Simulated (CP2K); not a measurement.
# C3H10OSi (SMILES CC[SiH2]CO): IPEA1-xTB

Aim: the vertical ionisation energy of C3H10OSi at IPEA1-xTB, from 2 runs. 

The calculation is run with CP2K 2026.2.

## (1) The molecule

C3H10OSi has 15 atoms, charge 0, and is taken as a singlet. SMILES: `CC[SiH2]CO`. Geometry: a rough force-field guess. This is one conformer, not always the lowest.

Bond lengths: C1–C2 1.460 Å, C2–Si3 1.853 Å, Si3–C4 1.897 Å, C4–O5 1.407 Å, C1–H6 1.158 Å, C1–H7 1.084 Å, C1–H8 1.101 Å, C2–H9 1.075 Å, C2–H10 1.089 Å, Si3–H11 1.504 Å, Si3–H12 1.529 Å, C4–H13 1.211 Å, C4–H14 1.060 Å, O5–H15 0.959 Å. Some angles: C1–C2–Si3 114.9°, C2–Si3–C4 113.0°, Si3–C4–O5 118.0°, C1–C2–H9 110.2°, C1–C2–H10 108.2°, Si3–C2–H9 106.7°, Si3–C2–H10 107.4°, C2–C1–H6 112.9°, C2–C1–H7 114.6°, C2–C1–H8 111.6°.

## (2) Energy and forces at IPEA1-xTB

run.inp reads:

```
&GLOBAL
  PROJECT run
  RUN_TYPE ENERGY_FORCE
  PRINT_LEVEL MEDIUM
&END GLOBAL

&FORCE_EVAL
  METHOD QUICKSTEP
  &DFT
    &QS
      METHOD XTB
      EPS_DEFAULT 1.0E-10
      &XTB
        GFN_TYPE TBLITE
        &TBLITE
          METHOD IPEA1
        &END TBLITE
        CHECK_ATOMIC_CHARGES F
      &END XTB
    &END QS
    &POISSON
      PERIODIC NONE
      POISSON_SOLVER ANALYTIC
    &END POISSON
    &SCF
      SCF_GUESS ATOMIC
      EPS_SCF 1.0E-07
      MAX_SCF 150
      ADDED_MOS 2
      &DIAGONALIZATION
        ALGORITHM STANDARD
      &END DIAGONALIZATION
      &MIXING
        METHOD DIRECT_P_MIXING
        ALPHA 0.4
      &END MIXING
      &SMEAR ON
        METHOD FERMI_DIRAC
        ELECTRONIC_TEMPERATURE [K] 300
      &END SMEAR
    &END SCF
    # extra output
    &PRINT
      &MOMENTS
        PERIODIC F
        REFERENCE COM
        MAX_MOMENT 1
      &END MOMENTS
      &MO ON
        ENERGIES T
        OCCUPATION_NUMBERS T
        NDIGITS 6
        &EACH
          QS_SCF 0
        &END EACH
        ADD_LAST NUMERIC
      &END MO
      &HIRSHFELD OFF
      &END HIRSHFELD
    &END PRINT
  &END DFT
  # atoms, cell and kinds
  &SUBSYS
    &CELL
      ABC 20.3 20.1 19.7
      PERIODIC NONE
    &END CELL
    &COORD
      UNIT bohr
      C     -2.9816099    -1.0584356    -1.5512762
      C     -0.3571582    -1.9084344    -1.5191508
      Si     1.4012319    -1.1570793     1.4144600
      C      1.8075230     2.3659371     1.9394259
      O      2.7166703     3.8340653    -0.0827700
      H     -3.1730391     1.1181509    -1.4186174
      H     -4.1309413    -1.7827676    -0.0185193
      H     -3.9011506    -1.4845688    -3.3678699
      H      0.6723646    -1.0610812    -3.0513408
      H     -0.3405286    -3.9546299    -1.7379811
      H      0.1551465    -2.3574333     3.6700371
      H      4.0678245    -2.2623801     1.2683842
      H     -0.3099151     3.1465830     2.3245521
      H      2.7780864     2.7208277     3.6560531
      H      1.5542997     3.7454372    -1.4698290
    &END COORD
    &TOPOLOGY
      &CENTER_COORDINATES
      &END CENTER_COORDINATES
    &END TOPOLOGY
  &END SUBSYS
  # extra output
  &PRINT
    &FORCES ON
    &END FORCES
  &END PRINT
&END FORCE_EVAL
```

Launch:

```
$ OMP_NUM_THREADS=1 cp2k.psmp -i run.inp -o run.out
```

Output:

```text
CP2K| version string:                                       CP2K version 2026.2
[...]
 GLOBAL| Method name                                                        CP2K
[...]
 GLOBAL| Run type                                                   ENERGY_FORCE
[...]
                             - Atoms:                                         15
[...]
                             - Spherical basis functions:                     49
[...]
 Number of electrons:                                                         32
[...]
  *** SCF run converged in    17 steps ***
[...]
  Fermi energy:                                                -0.25593448118936
[...]
 TB_DIPOLE| Moment [Debye]         -1.32403034      -0.54802422      -0.52906815
 TB_DIPOLE| Derivative [a.u.]       0.00000000       0.00000000       0.00000000
[...]
 ENERGY| Total FORCE_EVAL ( QS ) energy [hartree]            -19.473562702843275
 FORCES| Atomic forces [hartree/bohr]
 FORCES|   Atom     x               y               z               |f|
 FORCES|      1 -6.22400180E-02  7.02915087E-02 -1.68212939E-02   9.53817171E-02
 FORCES|      2  3.54322699E-02 -1.57209499E-02  1.98613351E-02   4.35553286E-02
 FORCES|      3  3.81517121E-02 -2.44278301E-02  3.58104582E-02   5.77465231E-02
 FORCES|      4 -9.00350439E-02  2.83015935E-03 -7.29451495E-03   9.03743818E-02
 FORCES|      5  2.17447379E-02  1.44882239E-03  1.01444939E-04   2.17931871E-02
 FORCES|      6  8.18742826E-03 -3.92324227E-02  6.29820506E-04   4.00825853E-02
 FORCES|      7 -2.62068525E-03 -6.75328752E-03  3.64494272E-03   8.10928424E-03
 FORCES|      8 -7.51696050E-04 -5.06309952E-03  5.60425090E-03   7.58997047E-03
 FORCES|      9  7.88017315E-03  1.71248364E-03 -2.54238385E-02   2.66721070E-02
 FORCES|     10  1.49720569E-03 -1.10800889E-02 -1.25107644E-02   1.67788325E-02
 FORCES|     11  1.24666108E-02  1.40003922E-02 -2.10520199E-02   2.81889146E-02
 FORCES|     12 -3.13931548E-02  1.06594743E-02  8.81515114E-04   3.31652171E-02
 FORCES|     13  4.63632782E-02 -1.66235384E-02  2.34060527E-03   4.93089649E-02
[...]
```

Wall time 1.1 s (1 thread of Intel Xeon Platinum 8488C (Sapphire Rapids), shared host); peak memory 0.19 GiB.

## (3) The doublet cation at the same level

mol.inp reads:

```
&GLOBAL
 PROJECT mol
 RUN_TYPE ENERGY_FORCE
 PRINT_LEVEL MEDIUM
&END GLOBAL
&FORCE_EVAL
 METHOD QUICKSTEP
 &DFT
  CHARGE 1
  MULTIPLICITY 2
  UNRESTRICTED_KOHN_SHAM T
  ! Quickstep
  &QS
   METHOD XTB
   EPS_DEFAULT 1.0E-10
   &XTB
    GFN_TYPE TBLITE
    &TBLITE
     METHOD IPEA1
    &END TBLITE
    CHECK_ATOMIC_CHARGES F
   &END XTB
  &END QS
  &POISSON
   PERIODIC NONE
   POISSON_SOLVER ANALYTIC
  &END POISSON
  &SCF
   SCF_GUESS ATOMIC
   EPS_SCF 1.0E-07
   MAX_SCF 150
   ADDED_MOS 2
   &DIAGONALIZATION
    ALGORITHM STANDARD
   &END DIAGONALIZATION
   &MIXING
    METHOD DIRECT_P_MIXING
    ALPHA 0.4
   &END MIXING
  &END SCF
  ! extra output
  &PRINT
   &MOMENTS
    PERIODIC F
    REFERENCE COM
    MAX_MOMENT 1
   &END MOMENTS
   &MO ON
    ENERGIES T
    OCCUPATION_NUMBERS T
    NDIGITS 6
    &EACH
     QS_SCF 0
    &END EACH
    ADD_LAST NUMERIC
   &END MO
   &HIRSHFELD OFF
   &END HIRSHFELD
  &END PRINT
 &END DFT
 ! atoms, cell and kinds
 &SUBSYS
  ! box in angstrom
  &CELL
   ABC 20.3 20.1 19.7
   PERIODIC NONE
  &END CELL
  &COORD
   UNIT bohr
   C     -2.9816099    -1.0584356    -1.5512762
   C     -0.3571582    -1.9084344    -1.5191508
   Si     1.4012319    -1.1570793     1.4144600
   C      1.8075230     2.3659371     1.9394259
   O      2.7166703     3.8340653    -0.0827700
   H     -3.1730391     1.1181509    -1.4186174
   H     -4.1309413    -1.7827676    -0.0185193
   H     -3.9011506    -1.4845688    -3.3678699
   H      0.6723646    -1.0610812    -3.0513408
   H     -0.3405286    -3.9546299    -1.7379811
   H      0.1551465    -2.3574333     3.6700371
   H      4.0678245    -2.2623801     1.2683842
   H     -0.3099151     3.1465830     2.3245521
   H      2.7780864     2.7208277     3.6560531
   H      1.5542997     3.7454372    -1.4698290
  &END COORD
  &TOPOLOGY
   &CENTER_COORDINATES
   &END CENTER_COORDINATES
  &END TOPOLOGY
 &END SUBSYS
 &PRINT
  &FORCES ON
  &END FORCES
 &END PRINT
&END FORCE_EVAL
```

Launch:

```
$ OMP_NUM_THREADS=1 cp2k.psmp -i mol.inp -o mol.out
```

Output:

```text
CP2K| version string:                                       CP2K version 2026.2
[...]
 GLOBAL| Method name                                                        CP2K
[...]
 GLOBAL| Run type                                                   ENERGY_FORCE
[...]
                             - Atoms:                                         15
[...]
                             - Spherical basis functions:                     49
[...]
 Number of electrons:                                                         16
[...]
  *** SCF run converged in    21 steps ***
[...]
  Fermi energy:                                                -0.57365542000468
[...]
 TB_DIPOLE| Moment [Debye]         -1.23834048      -0.16985705       0.04471433
 TB_DIPOLE| Derivative [a.u.]       0.00000000       0.00000000       0.00000000
[...]
 ENERGY| Total FORCE_EVAL ( QS ) energy [hartree]            -18.983938103038028
 FORCES| Atomic forces [hartree/bohr]
 FORCES|   Atom     x               y               z               |f|
 FORCES|      1 -5.32025344E-02  6.90951672E-02 -7.11654346E-03   8.74945540E-02
 FORCES|      2  1.36842243E-02 -8.49525668E-03 -5.38860085E-04   1.61157610E-02
 FORCES|      3  3.72387312E-02 -4.50227609E-02  4.19291798E-02   7.19154241E-02
 FORCES|      4 -7.46337849E-02  6.59667957E-02 -3.87358911E-02   1.06875111E-01
 FORCES|      5  7.95023901E-03 -3.21665772E-02  3.57364956E-02   4.87338907E-02
 FORCES|      6  7.65235879E-03 -3.89970697E-02 -1.82834719E-03   3.97828216E-02
 FORCES|      7 -2.87439061E-03 -8.01471856E-03  2.30302593E-03   8.82053079E-03
 FORCES|      8  1.48747333E-03 -4.71962436E-03  4.88988226E-03   6.95689439E-03
 FORCES|      9  1.14369514E-02  4.38959609E-03 -2.12558294E-02   2.45332977E-02
 FORCES|     10  5.63278534E-03 -1.09937542E-02 -2.66319832E-03   1.26365948E-02
 FORCES|     11  1.07302444E-02  1.37029360E-02 -1.95672479E-02   2.61875122E-02
 FORCES|     12 -2.75919739E-02  1.34134824E-02  2.27048551E-03   3.07635115E-02
 FORCES|     13  4.49149558E-02 -2.84867722E-02 -6.02869687E-03   5.35275129E-02
[...]
```

It took 1.1 s on 1 thread of Intel Xeon Platinum 8488C (Sapphire Rapids), shared host; peak memory 0.19 GiB.

## (4) Results

At IPEA1-xTB:

| quantity | value |
| --- | --- |
| singlet C3H10OSi: total energy | -19.47356 Eh |
| singlet C3H10OSi: dipole moment (from atomic charges alone) | 1.53 D |
| singlet C3H10OSi: HOMO energy | -11.03 eV |
| singlet C3H10OSi: LUMO energy | -6.09 eV |
| singlet C3H10OSi: HOMO–LUMO gap | 4.94 eV |
| singlet C3H10OSi: largest force on an atom | 4.905 eV/Å |
| doublet cation: total energy | -18.98394 Eh |
| doublet cation: HOMO energy (highest over α and β) | -15.72 eV |
| doublet cation: LUMO energy (lowest over α and β) | -15.50 eV |
| doublet cation: largest force on an atom | 5.496 eV/Å |
| vertical ionisation energy (to the doublet cation) | 13.323 eV |

What this shows: Removing an electron at fixed nuclei costs 13.32 eV (1286 kJ/mol). The largest force (singlet C3H10OSi) is 4.90 eV/Å: the shape isn't a stationary point for this species at this level. xTB total energies overstate such differences by several eV unless an empirical shift is taken off; none is applied here. The dipole (singlet C3H10OSi) comes from point charges on the atoms alone, without atomic dipoles, so it is partial.
